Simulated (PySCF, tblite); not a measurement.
# C₆H₉Se radical: geometry, infrared bands and EPR parameters

What infrared bands and EPR parameters should C₆H₉Se radical (`C[C@H]1[CH]C=C[Se]C1`) show?

Computed with tblite 0.8.0 and PySCF 2.14.0, with density-fitted response routines of our own, on a single molecule in the gas phase. Atoms count from 0, in the outputs and in this text.

## 1. The starting structure

16 atoms, charge 0, multiplicity 2; geometry from: force field or distance geometry start.

Bonds of the start (Å): C0–C1 1.55, C1–C2 1.55, C2–C3 1.52, C3–C4 1.33, C4–Se5 1.92, Se5–C6 1.96, C6–C1 1.55, C0–H7 1.10, C0–H8 1.11, C0–H9 1.10, C1–H10 1.11, C2–H11 1.11, C3–H12 1.09, C4–H13 1.08, C6–H14 1.11, C6–H15 1.10.

## 2. Geometry optimisation with GFN2-xTB

What the job is given:

```
{"job": {"kind": "relax", "xc": "GFN2-xTB", "basis": "xTB"}, "charge": 0, "multiplicity": 2}
C      2.019800    -0.264200     0.535000
C      0.624400    -0.250700    -0.133800
C     -0.338200    -1.061600     0.771000
C     -1.797200    -0.717700     0.538000
C     -2.219600     0.535500     0.660000
Se    -0.948800     1.933100     1.007900
C      0.170600     1.201700    -0.423000
H      2.353600    -1.300500     0.719900
H      1.985100     0.275500     1.507900
H      2.752500     0.227600    -0.121700
H      0.717500    -0.786900    -1.100000
H     -0.179100    -2.153700     0.660600
H     -2.504000    -1.510200     0.298300
H     -3.246600     0.788700     0.431000
H     -0.432200     1.218300    -1.353700
H      1.034600     1.874000    -0.572700
```

Launch:

```
$ OMP_NUM_THREADS=1 python probes_run.py task.json out
```

This one command runs all jobs of the session in turn.

**Question.** This job is followed by: GFN2-xTB harmonic vibrations, gas phase; UKS B3LYP, def2-TZVP-core on Se, pcH-1 on C H, non-relativistic, mean-field spin-orbit, GIAO. Predict these results of the whole session: strongest single infrared mode (GFN2-xTB); zero-point energy (GFN2-xTB); g(iso) (B3LYP); ⟨S²⟩; largest a(iso) (averaged by class); potential on the surface of density 0.002 e/bohr³, 1st and 99th percentile.

As calculated:

| quantity | value |
| --- | --- |
| strongest single infrared mode (GFN2-xTB) | 2897 cm⁻¹, 49 km/mol |
| zero-point energy (GFN2-xTB) | 81.0 kcal/mol |
| g(iso) (B3LYP) | 2.00814 |
| ⟨S²⟩ | 0.771 (exact 0.75) |
| largest a(iso) (averaged by class) | 13C on C4, 61.0 MHz |
| potential on the surface of density 0.002 e/bohr³, 1st and 99th percentile | -0.70 V and 0.89 V |

Over 68 steps the energy fell by 1.220 eV; of the close pairs, C2–C3 changed most, 1.517 to 1.363 Å. No mode is imaginary among the 42: a minimum at this level. The strongest single mode, at 2897 cm⁻¹, moves mainly H10. Unscaled tight-binding wavenumbers are off by several per cent, some by more. Its intensities can rank the bands wrongly. The largest spin populations lie on C4 (0.59 e), C2 (0.57 e). The isotropic g lies 5.8 ppt above the free-electron value. The hyperfine terms hold no scalar relativity, which the heavier nuclei need. These values are for one conformer; the search (at its own cheap level) found 1 more, at 0.18 kcal/mol, and measured spectra average over such forms.

Wall times with 16 atoms in the input: PySCF, 2.9 min, on one thread of Arm Neoverse V2. The times give a sense of scale. The hosts were shared with other jobs.
